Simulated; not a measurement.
# GaN: what a guessed cell relaxes into, part 2 of 4

Aim: relax a trial structure of GaN and see where it ends.

DFT PBE, scalar-relativistic, plane waves, PAW. Earlier steps stand in the parts before.

## (4) A loose first relaxation

input.yaml reads:

```yaml
crystal:
  lattice:
    - [3.81297417, 0.0, 0.0]
    - [0.0, 3.81297417, 0.0]
    - [0.0, 0.0, 5.69764964]
  atoms:
    - { symbol: Ga, position: [0.5, 0.5, 0.05484179] }
    - { symbol: Ga, position: [0.0, 0.0, 0.66281195] }
    - { symbol: Ga, position: [0.5, 0.5, 0.61883226] }
    - { symbol: "N", position: [0.0, 0.0, 0.27878561] }
    - { symbol: "N", position: [0.0, 0.5, 0.18978793] }
    - { symbol: "N", position: [0.5, 0.0, 0.18978793] }
basis:
  ecutwfc: 420
kpoints:
  mp_grid: { grid: [4, 4, 4] }
hamiltonian:
  xc: pbe
scf:
  occupations: { method: gaussian, width: 0.1 }
  lower_state_search: "off"
output:
  forces: true
  stress: true
  eigenvalues: true
relax:
  adjacent_minimum: "off"
  f_tol: 0.04
  max_steps: 70
  cell: { stress_tol: 0.4 }
```

Launch:

```bash
> dft run input.yaml --threads 1 --pin off --max-ram 2560MiB --backend cpu --events-out ev --progress --plain --runs-dir out
```

The program printed:

```text
Warning: RAYON_NUM_THREADS=1 ignored (pool sized by the plan → 1); use --threads N
Engine: dft, aarch64-unknown-linux-gnu
Pseudopotentials: kind: paw
Pseudopotential: Ga, paw, valence charge 13, recommended cutoff 420 eV (normal), Ga.paw
Pseudopotential: N, paw, valence charge 5, recommended cutoff 420 eV (normal), N.paw
Functional definition: PBE
  parameter kappa = 0.804
  parameter beta = 0.06672455060314922
  exchange = pbe_x(kappa = kappa, mu = beta*pi^2/3)
  correlation = pbe_c(beta = beta)
Crystal: 6 atoms, lattice volume = 82.837 Å³
Basis set: ecut = 420 eV, 1611 PW (Γ), exchange–correlation on 54×54×80 points (8 copies of the dense FFT grid, shifted against one another)
Bands: 33, of which v1, the nominal top of the filled ones, is band 27 counted from 1 (26 counted from 0)
Symmetry: 8 space group operations
Space group: P4mm (ITA 99), of the structure as read, at distance tolerance 4.4e-5 Å
k-points: 18 of 64 (time reversal used)
Non-local potential: Ga, projectors of the file, l = 0: 2, l = 1: 2, l = 2: 3, l = 3: 1
Non-local potential: N, projectors of the file, l = 0: 2, l = 1: 2, l = 2: 1
PAW form: soft (Blöchl's): semilocal exchange-correlation on the pseudo side does not see the compensation charge
PAW one-centre angular grid: Ga, 590 points (default); XC on 64 Gauss nodes
PAW one-centre angular grid: N, 110 points (default); XC on 64 Gauss nodes
Initial density: superposition of atomic densities (neutral atoms: chi_scale 0, normalization atom), corrected by the library's trained network
Initial wavefunctions: pseudopotential atomic-orbital guess
Functional: x = pbe(κ = 0.804, μ = 0.2195149727645171), c = pbe(β = 0.06672455060314922)
SCF iter   1: F=—  HF=-12493.256496 eV  |F-HF|=—  |Δ(HF+E_count)|=         —  Δρ=1.12e-2  dr2=4.44e-2  ethr=1.77e-3  ⟨swp⟩=5.6  Hψ=2164  notcnv=0
preconditioner: auto → Kerker (q_TF=auto, 2.541 Å⁻¹)  [metal: Δε(μ)=0.018 eV  Ē_g=13.508 eV  σ=0.100 eV  W_gap=0.10  n_scr=20 (ndim 8)  ℏωp=30.0 eV  f_vac=0.000  D(μ)=2.30/eV (n_scr^D=16)]
SCF iter   2: F=—  HF=-12493.249973 eV  |F-HF|=—  |Δ(HF+E_count)|=   6.52e-3  Δρ=6.07e-3  dr2=1.64e-2  ethr=8.22e-5  ⟨swp⟩=1.0  Hψ=738  notcnv=0
SCF iter   3: F=—  HF=-12493.246453 eV  |F-HF|=—  |Δ(HF+E_count)|=   3.52e-3  Δρ=6.77e-4  dr2=5.90e-4  ethr=3.04e-5  ⟨swp⟩=2.3  Hψ=1034  notcnv=0
SCF iter   4: F=—  HF=-12493.246361 eV  |F-HF|=—  |Δ(HF+E_count)|=   9.14e-5  Δρ=4.16e-4  dr2=1.81e-4  ethr=1.09e-6  ⟨swp⟩=2.0  Hψ=995  notcnv=0
SCF iter   5: F=—  HF=-12493.246311 eV  |F-HF|=—  |Δ(HF+E_count)|=   5.02e-5  Δρ=1.50e-4  dr2=4.78e-5  ethr=3.35e-7  ⟨swp⟩=2.8  Hψ=1089  notcnv=0
SCF iter   6: F=—  HF=-12493.246330 eV  |F-HF|=—  |Δ(HF+E_count)|=   1.86e-5  Δρ=3.66e-5  dr2=4.06e-6  ethr=8.85e-8  ⟨swp⟩=2.6  Hψ=925  notcnv=0
SCF iter   7: F=—  HF=-12493.246329 eV  |F-HF|=—  |Δ(HF+E_count)|=   5.41e-7  Δρ=1.67e-5  dr2=1.89e-7  ethr=7.52e-9  ⟨swp⟩=2.1  Hψ=1037  notcnv=0
SCF iter   8: F=-12493.246329 eV  HF=-12493.246329 eV  |F-HF|=3.72e-8  |Δ(HF+E_count)|=   1.10e-7  Δρ=6.89e-6  dr2=4.49e-8  ethr=1.85e-10  ⟨swp⟩=6.9  Hψ=2354  notcnv=0
SCF 1 converged in 8 iterations: F = -12493.246329 eV  dr2 = 4.49e-8
relax step   1: F+E_penalty+E_count = -12493.24632922 eV  Δ(F+E_penalty+E_count) = +0.000e0 eV  max|allowed force component| = 2.347e0 eV/Å  Δτ_max = 0.0000 Å  P = -6.462 GPa  Ω = 82.837 Å³  (8 SCF iters, dr2 threshold 1.00e-7 eV, accepted)
Crystal: 6 atoms, lattice volume = 81.947 Å³
Basis set: ecut = 420 eV, 1579 PW (Γ), exchange–correlation on 54×54×80 points (8 copies of the dense FFT grid, shifted against one another)
Initial density: handed on by an earlier stage of this run
Initial wavefunctions: those handed on with the density
iter 1 solved again at ethr=5.96e-4 eV; its pass at ethr=3.10e-3 eV (dr2=3.22e-1 eV) is discarded
SCF iter   1: F=—  HF=-12493.704646 eV  |F-HF|=—  |Δ(HF+E_count)|=         —  Δρ=2.35e-2  dr2=3.23e-1  ethr=5.96e-4  ⟨swp⟩=1.0  Hψ=2986  notcnv=0
preconditioner: auto → Kerker (q_TF=auto, 2.545 Å⁻¹)  [metal: Δε(μ)=0.093 eV  Ē_g=13.770 eV  σ=0.100 eV  W_gap=0.46  n_scr=20 (ndim 8)  ℏωp=30.1 eV  f_vac=0.002  D(μ)=1.87/eV (n_scr^D=14)]
SCF iter   2: F=—  HF=-12493.648088 eV  |F-HF|=—  |Δ(HF+E_count)|=   5.66e-2  Δρ=1.17e-2  dr2=1.06e-1  ethr=5.96e-4  ⟨swp⟩=2.0  Hψ=695  notcnv=0
SCF iter   3: F=—  HF=-12493.629349 eV  |F-HF|=—  |Δ(HF+E_count)|=   1.87e-2  Δρ=1.89e-3  dr2=6.42e-3  ethr=1.96e-4  ⟨swp⟩=2.3  Hψ=1020  notcnv=0
SCF iter   4: F=—  HF=-12493.627581 eV  |F-HF|=—  |Δ(HF+E_count)|=   1.77e-3  Δρ=1.32e-3  dr2=2.70e-3  ethr=1.19e-5  ⟨swp⟩=2.0  Hψ=977  notcnv=0
SCF iter   5: F=—  HF=-12493.627024 eV  |F-HF|=—  |Δ(HF+E_count)|=   5.57e-4  Δρ=5.02e-4  dr2=7.48e-4  ethr=4.99e-6  ⟨swp⟩=2.2  Hψ=995  notcnv=0
SCF iter   6: F=—  HF=-12493.626904 eV  |F-HF|=—  |Δ(HF+E_count)|=   1.20e-4  Δρ=1.46e-4  dr2=6.49e-5  ethr=1.39e-6  ⟨swp⟩=2.0  Hψ=708  notcnv=0
SCF iter   7: F=—  HF=-12493.626954 eV  |F-HF|=—  |Δ(HF+E_count)|=   4.98e-5  Δρ=7.65e-5  dr2=4.77e-6  ethr=1.20e-7  ⟨swp⟩=2.0  Hψ=1052  notcnv=0
SCF iter   8: F=—  HF=-12493.626951 eV  |F-HF|=—  |Δ(HF+E_count)|=   2.84e-6  Δρ=3.17e-5  dr2=1.29e-6  ethr=8.83e-9  ⟨swp⟩=2.0  Hψ=1055  notcnv=0
SCF iter   9: F=-12493.626951 eV  HF=-12493.626951 eV  |F-HF|=1.31e-8  |Δ(HF+E_count)|=   2.43e-7  Δρ=1.02e-5  dr2=1.78e-7  ethr=1.11e-9  ⟨swp⟩=5.2  Hψ=2559  notcnv=0
SCF 2 converged in 9 iterations: F = -12493.626951 eV  dr2 = 1.78e-7
relax step   2: F+E_penalty+E_count = -12493.62695093 eV  Δ(F+E_penalty+E_count) = -3.806e-1 eV  max|allowed force component| = 1.059e0 eV/Å  Δτ_max = 0.1856 Å  P = -3.574 GPa  Ω = 81.947 Å³  energy of the carried Pulay correction = +1.923e-3 eV  (9 SCF iters, dr2 threshold 6.00e-7 eV, accepted)
Crystal: 6 atoms, lattice volume = 82.036 Å³
Basis set: ecut = 420 eV, 1595 PW (Γ), exchange–correlation on 54×54×80 points (8 copies of the dense FFT grid, shifted against one another)
iter 1 solved again at ethr=3.76e-4 eV; its pass at ethr=3.10e-3 eV (dr2=2.03e-1 eV) is discarded
SCF iter   1: F=—  HF=-12493.923019 eV  |F-HF|=—  |Δ(HF+E_count)|=         —  Δρ=1.79e-2  dr2=2.06e-1  ethr=3.76e-4  ⟨swp⟩=1.2  Hψ=3064  notcnv=0
preconditioner: auto → LDOS  [metal: Δε(μ)=0.106 eV  Ē_g=13.950 eV  σ=0.100 eV  W_gap=0.50  n_scr=20 (ndim 8)  ℏωp=30.1 eV  f_vac=0.021  D(μ)=1.27/eV (n_scr^D=2)  β→1.0]
SCF iter   2: F=—  HF=-12493.917854 eV  |F-HF|=—  |Δ(HF+E_count)|=   5.17e-3  Δρ=1.03e-2  dr2=1.64e-1  ethr=3.76e-4  ⟨swp⟩=2.9  Hψ=1253  notcnv=0
SCF iter   3: F=—  HF=-12493.879618 eV  |F-HF|=—  |Δ(HF+E_count)|=   3.82e-2  Δρ=1.66e-3  dr2=1.98e-3  ethr=3.04e-4  ⟨swp⟩=2.1  Hψ=1105  notcnv=0  defer=12
SCF iter   4: F=—  HF=-12493.879328 eV  |F-HF|=—  |Δ(HF+E_count)|=   2.90e-4  Δρ=6.84e-4  dr2=2.47e-4  ethr=3.68e-6  ⟨swp⟩=2.0  Hψ=1089  notcnv=0  defer=12
SCF iter   5: F=—  HF=-12493.879286 eV  |F-HF|=—  |Δ(HF+E_count)|=   4.15e-5  Δρ=2.40e-4  dr2=8.25e-5  ethr=4.57e-7  ⟨swp⟩=2.0  Hψ=1044  notcnv=0  defer=12
SCF iter   6: F=—  HF=-12493.879276 eV  |F-HF|=—  |Δ(HF+E_count)|=   1.02e-5  Δρ=7.38e-5  dr2=6.30e-6  ethr=1.53e-7  ⟨swp⟩=2.0  Hψ=915  notcnv=0  defer=12
SCF iter   7: F=-12493.879277 eV  HF=-12493.879278 eV  |F-HF|=4.84e-7  |Δ(HF+E_count)|=   1.64e-6  Δρ=2.50e-5  dr2=5.12e-7  ethr=1.11e-9  ⟨swp⟩=7.1  Hψ=3202  notcnv=0
SCF 3 converged in 7 iterations: F = -12493.879277 eV  dr2 = 5.12e-7
relax step   3: F+E_penalty+E_count = -12493.87927707 eV  Δ(F+E_penalty+E_count) = -2.523e-1 eV  max|allowed force component| = 5.284e-1 eV/Å  Δτ_max = 0.1972 Å  P = +1.446 GPa  Ω = 82.036 Å³  energy of the carried Pulay correction = +1.730e-3 eV  (7 SCF iters, dr2 threshold 6.00e-7 eV, accepted)
[... from here on, the SCF cycles and remarks between the steps are left out ...]
relax step   4: F+E_penalty+E_count = -12494.03772671 eV  Δ(F+E_penalty+E_count) = -1.584e-1 eV  max|allowed force component| = 4.434e-1 eV/Å  Δτ_max = 0.1745 Å  P = +1.984 GPa  Ω = 84.541 Å³  energy of the carried Pulay correction = -3.627e-3 eV  (8 SCF iters, dr2 threshold 6.00e-7 eV, accepted)
relax step   5: F+E_penalty+E_count = -12494.06480414 eV  Δ(F+E_penalty+E_count) = -2.708e-2 eV  max|allowed force component| = 3.044e-1 eV/Å  Δτ_max = 0.1248 Å  P = +0.026 GPa  Ω = 86.928 Å³  energy of the carried Pulay correction = -8.582e-3 eV  (8 SCF iters, dr2 threshold 6.00e-7 eV, accepted)
relax step   6: F+E_penalty+E_count = -12494.08203758 eV  Δ(F+E_penalty+E_count) = -1.723e-2 eV  max|allowed force component| = 1.275e-1 eV/Å  Δτ_max = 0.0224 Å  P = -0.152 GPa  Ω = 86.559 Å³  energy of the carried Pulay correction = -7.826e-3 eV  (7 SCF iters, dr2 threshold 6.00e-7 eV, accepted)
relax step   7: F+E_penalty+E_count = -12494.08384028 eV  Δ(F+E_penalty+E_count) = -1.803e-3 eV  max|allowed force component| = 1.203e-1 eV/Å  Δτ_max = 0.0186 Å  P = +0.160 GPa  Ω = 86.302 Å³  energy of the carried Pulay correction = -7.297e-3 eV  (7 SCF iters, dr2 threshold 6.00e-7 eV, accepted)
relax step   8: F+E_penalty+E_count = -12494.08505310 eV  Δ(F+E_penalty+E_count) = -1.213e-3 eV  max|allowed force component| = 3.743e-2 eV/Å  Δτ_max = 0.0094 Å  P = +0.059 GPa  Ω = 86.336 Å³  energy of the carried Pulay correction = -7.366e-3 eV  (6 SCF iters, dr2 threshold 6.00e-7 eV, accepted)
relax step   9: F+E_penalty+E_count = -12494.12955468 eV  Δ(F+E_penalty+E_count) = -4.450e-2 eV  max|allowed force component| = 5.377e-2 eV/Å  Δτ_max = 0.0000 Å  P = +0.675 GPa  Ω = 86.336 Å³  stress off target by 1.81e0 GPa  SCF on the basis re-selected at this cell (its energy is not comparable with the rows above)  (7 SCF iters)
relax step  10: F+E_penalty+E_count = -12494.13455616 eV  Δ(F+E_penalty+E_count) = -5.001e-3 eV  max|allowed force component| = 4.969e-2 eV/Å  Δτ_max = 0.0259 Å  P = -0.082 GPa  Ω = 87.728 Å³  energy of the carried Pulay correction = -3.629e-3 eV  (7 SCF iters, dr2 threshold 6.00e-7 eV, accepted)
relax step  11: F+E_penalty+E_count = -12494.13540553 eV  Δ(F+E_penalty+E_count) = -8.494e-4 eV  max|allowed force component| = 2.494e-2 eV/Å  Δτ_max = 0.0175 Å  P = +0.042 GPa  Ω = 87.774 Å³  energy of the carried Pulay correction = -3.854e-3 eV  (7 SCF iters, dr2 threshold 1.54e-7 eV, accepted)
iter 1 solved again at ethr=7.32e-8 eV; its pass at ethr=3.10e-3 eV (dr2=3.96e-5 eV) is discarded
SCF iter   1: F=—  HF=-12494.138218 eV  |F-HF|=—  |Δ(HF+E_count)|=         —  Δρ=3.77e-4  dr2=5.85e-6  ethr=7.32e-8  ⟨swp⟩=3.1  Hψ=3816  notcnv=0
preconditioner: auto → LDOS  [metal: Δε(μ)=0.007 eV  Ē_g=13.863 eV  σ=0.100 eV  W_gap=0.04  n_scr=20 (ndim 8)  ℏωp=29.1 eV  f_vac=0.041  D(μ)=3.25/eV (n_scr^D=28)  β→1.0]
SCF iter   2: F=—  HF=-12494.139990 eV  |F-HF|=—  |Δ(HF+E_count)|=   1.77e-3  Δρ=3.54e-5  dr2=9.55e-7  ethr=1.08e-8  ⟨swp⟩=2.0  Hψ=1078  notcnv=0
SCF iter   3: F=—  HF=-12494.139988 eV  |F-HF|=—  |Δ(HF+E_count)|=   2.41e-6  Δρ=1.59e-5  dr2=1.51e-7  ethr=1.77e-9  ⟨swp⟩=2.1  Hψ=1067  notcnv=0
SCF iter   4: F=—  HF=-12494.139988 eV  |F-HF|=—  |Δ(HF+E_count)|=   2.53e-8  Δρ=6.95e-6  dr2=4.67e-8  ethr=2.80e-10  ⟨swp⟩=2.0  Hψ=1047  notcnv=0
SCF iter   5: F=—  HF=-12494.139988 eV  |F-HF|=—  |Δ(HF+E_count)|=   1.14e-7  Δρ=2.83e-6  dr2=1.11e-8  ethr=8.64e-11  ⟨swp⟩=2.1  Hψ=924  notcnv=0
SCF iter   6: F=-12494.139988 eV  HF=-12494.139988 eV  |F-HF|=1.20e-9  |Δ(HF+E_count)|=   1.09e-8  Δρ=8.41e-7  dr2=1.48e-9  ethr=7.11e-12  ⟨swp⟩=4.0  Hψ=2057  notcnv=0
SCF 12 converged in 6 iterations: F = -12494.139988 eV  dr2 = 1.48e-9
relax step  12: F+E_penalty+E_count = -12494.13998818 eV  Δ(F+E_penalty+E_count) = -4.583e-3 eV  max|allowed force component| = 2.473e-2 eV/Å  Δτ_max = 0.0000 Å  P = +0.064 GPa  Ω = 87.774 Å³  stress off target by 2.67e-1 GPa  SCF on the basis re-selected at this cell (its energy is not comparable with the rows above)  (6 SCF iters)
basis re-selected at this cell: Δ(F+E_penalty+E_count) = -4.583e-3 eV, ΔP = +0.021 GPa vs the last step (what re-selecting the basis moved, of the pressure what is left beyond the Pulay correction that the steps carried, after the strain that the cell walked since its last selection, with what the two solves' SCF thresholds leave and, on support functions, any second-order correction that the steps lacked; it is no measure of the basis error at this ecutwfc). This SCF's stress stands 2.67e-1 GPa from its target on what of the cell is left free (relax.cell.stress_tol is 4.00e-1 GPa) and its largest allowed force component is 2.47e-2 eV/Å (relax.f_tol is 4.00e-2 eV/Å): within both
SCF converged after 6 iterations
Free energy (F): -12494.139988 eV
Harris-Foulkes:  -12494.139988 eV  (|F-HF|=1.20e-9)
Internal energy: -12494.123742 eV  (E = F + TS)
E sigma→0 (E₀):  -12494.131865 eV
Entropy (-TS):   -0.016246 eV (-2.708 meV/atom)
Fermi energy:    7.352747 eV
--- Per-component energies (eV) ---
  E_band       = -182.337083
  E_kinetic    = 718.639062
  E_local      = -6622.489248  (includes V_loc(G=0)·N_el)
  E_nonlocal   = 1412.948105
  E_hartree    = 2993.338624
  E_xc         = -382.340569
  E_vxc        = -395.954066  (∫ρ·V_xc dr)
  E_paw        = -6342.000271  (= ΣΔE_a)
  E_vpaw       = -1282.158272  (= ΣTr[D̂ρ^β])
  E_aug_tail   = -0.000010  (compensation charges beyond the density's cutoff)
  E_ewald      = -4272.219435
  E_smearing   = -0.016246  (= −TS)
  E_closure    = -0.000000  (closes the sum)
  Σ components = -12494.139988   (vs F -12494.139988, Δ=0.00e0)
--- Forces (eV/Å), atoms counted from 1 ---
  atom   1  Ga     0.00000000    -0.00000000    -0.02472899
  atom   2  Ga     0.00000000    -0.00000000     0.01224949
  atom   3  Ga    -0.00000000     0.00000000    -0.00098143
  atom   4  N      0.00000000     0.00000000    -0.00583931
  atom   5  N      0.00000000    -0.00000000     0.00964223
  atom   6  N      0.00000000    -0.00000000     0.00964223
  max |Σ_I F_I| component: 1.58e-5 eV/Å
--- Stress (GPa, compression-positive) ---
       -0.037759      -0.000000       0.000000
       -0.000000      -0.037759       0.000000
        0.000000       0.000000       0.267189
  P = ⅓ Tr σ = 0.0639 GPa (0.639 kbar)
--- Band table (eV; the first three rows and the last of 18) ---
  k-point 0: bands = ["-10.8222", "-7.5132", "-7.4346", "-7.3736", "-7.3264", "-7.2441", "-7.2382", "-7.2382", "-7.1049", "-7.1049", "-7.0614", "-6.9637", "-6.4818", "-6.4818", "-6.4700", "-6.2450", "-3.5120", "-3.3946", "-1.2136", "0.4635", "0.4635", "2.2721", "5.4680", "5.4680", "5.5457", "6.7522", "7.3545", "9.1997", "9.1997", "10.3294", "11.4458", "12.1659", "12.1659"]
  k-point 1: bands = ["-10.8197", "-7.5103", "-7.4346", "-7.3773", "-7.3202", "-7.2523", "-7.2378", "-7.2378", "-7.1048", "-7.1048", "-7.0606", "-6.9637", "-6.4826", "-6.4826", "-6.4637", "-6.2450", "-3.6088", "-3.3946", "-1.0869", "0.4675", "0.4675", "2.5739", "4.7551", "5.4626", "5.4626", "6.7458", "7.7587", "9.1238", "9.1238", "10.2481", "11.7408", "12.3553", "12.3553"]
  k-point 2: bands = ["-10.8173", "-7.5071", "-7.4346", "-7.3812", "-7.3123", "-7.2622", "-7.2373", "-7.2373", "-7.1046", "-7.1046", "-7.0598", "-6.9637", "-6.4834", "-6.4834", "-6.4572", "-6.2449", "-3.6968", "-3.3946", "-0.9718", "0.4716", "0.4716", "3.2897", "3.6962", "5.4574", "5.4574", "6.7391", "7.9911", "9.0542", "9.0542", "10.3205", "11.7925", "12.5461", "12.5461"]
  k-point 17: bands = ["-8.3933", "-7.6107", "-7.6107", "-7.3282", "-7.3006", "-7.2538", "-7.2538", "-7.1887", "-7.1800", "-7.1253", "-7.0857", "-7.0857", "-6.8548", "-6.4898", "-6.4442", "-6.0502", "-5.7515", "-5.7515", "-0.7592", "1.9179", "3.0753", "3.6123", "3.6123", "5.7916", "6.0489", "6.0489", "7.8339", "8.1207", "8.3196", "8.9360", "8.9360", "9.9600", "12.3941"]
--- Relaxed structure (10 steps of the walk, 10 accepted, 2 SCFs on fresh bases) ---
  F+E_penalty+E_count = -12494.13998818 eV   max|allowed force component| = 2.473e-2 eV/Å   (the final SCF, on the basis selected at the relaxed cell)
  cell:  # Å, volume = 87.7744 Å³
    - [3.6699481746318905, -3.3691979080293762e-34, 1.0612973410292536e-32]
    - [-3.3691979080293762e-34, 3.6699481746318905, 0.0]
    - [1.5858750003145926e-32, 0.0, 6.517006955560197]
  atoms:
    - { symbol: Ga, position: [0.5000000000000001, 0.5000000000000001, 0.09179652115061224] }
    - { symbol: Ga, position: [2.3150376892731782e-35, -3.2944368572595385e-83, 0.5635890741035524] }
    - { symbol: Ga, position: [0.5000000000000001, 0.5000000000000001, 0.6952745799234388] }
    - { symbol: N, position: [-2.546541458200412e-34, 1.6472184286297693e-83, 0.259097764037091] }
    - { symbol: N, position: [2.5044498638499953e-34, 0.5000000000000001, 0.1925447653926528] }
    - { symbol: N, position: [0.5000000000000001, -5.345529420184391e-51, 0.1925447653926528] }
```

It took 1.9 min on 1 thread of Arm Neoverse N1, shared host; peak memory 0.38 GiB.

Step by step:

| step | E - E(step 1) (eV/cell) | largest force component (eV/Å) | pressure (GPa) | volume (Å³) |
| --- | --- | --- | --- | --- |
| 1 | 0.0000 | 2.3467 | -6.46 | 82.84 |
| 2 | -0.3806 | 1.0586 | -3.57 | 81.95 |
| 3 | -0.6329 | 0.5284 | 1.45 | 82.04 |
| 4 | -0.7914 | 0.4434 | 1.98 | 84.54 |
| 5 | -0.8185 | 0.3044 | 0.03 | 86.93 |
| 6 | -0.8357 | 0.1275 | -0.15 | 86.56 |
| 7 | -0.8375 | 0.1203 | 0.16 | 86.30 |
| 8 | -0.8387 | 0.0374 | 0.06 | 86.34 |
| 9 | -0.8832 | 0.0538 | 0.67 | 86.34 |
| 10 | -0.8882 | 0.0497 | -0.08 | 87.73 |
| 11 | -0.8891 | 0.0249 | 0.04 | 87.77 |
| 12 | -0.8937 | 0.0247 | 0.06 | 87.77 |

Step 1 is the start. Steps 9, 12 each repeat the geometry before them on a plane-wave basis chosen anew, so the energy can jump there without any move.

|  | before | after | change |
| --- | --- | --- | --- |
| a (Å) | 3.813 | 3.670 | -3.8 % |
| b (Å) | 3.813 | 3.670 | -3.8 % |
| c (Å) | 5.698 | 6.517 | +14.4 % |
| volume (Å³/atom) | 13.81 | 14.63 | +6.0 % |
| shortest distance (Å) | 1.973 | 1.886 | -4.4 % |
| space group (0.01 Å) | P4mm | P4mm | same |

Forces and stress were held to the start's 8 operations: a distortion of lower symmetry was not tested.

(Continued in part 3 of 4.)
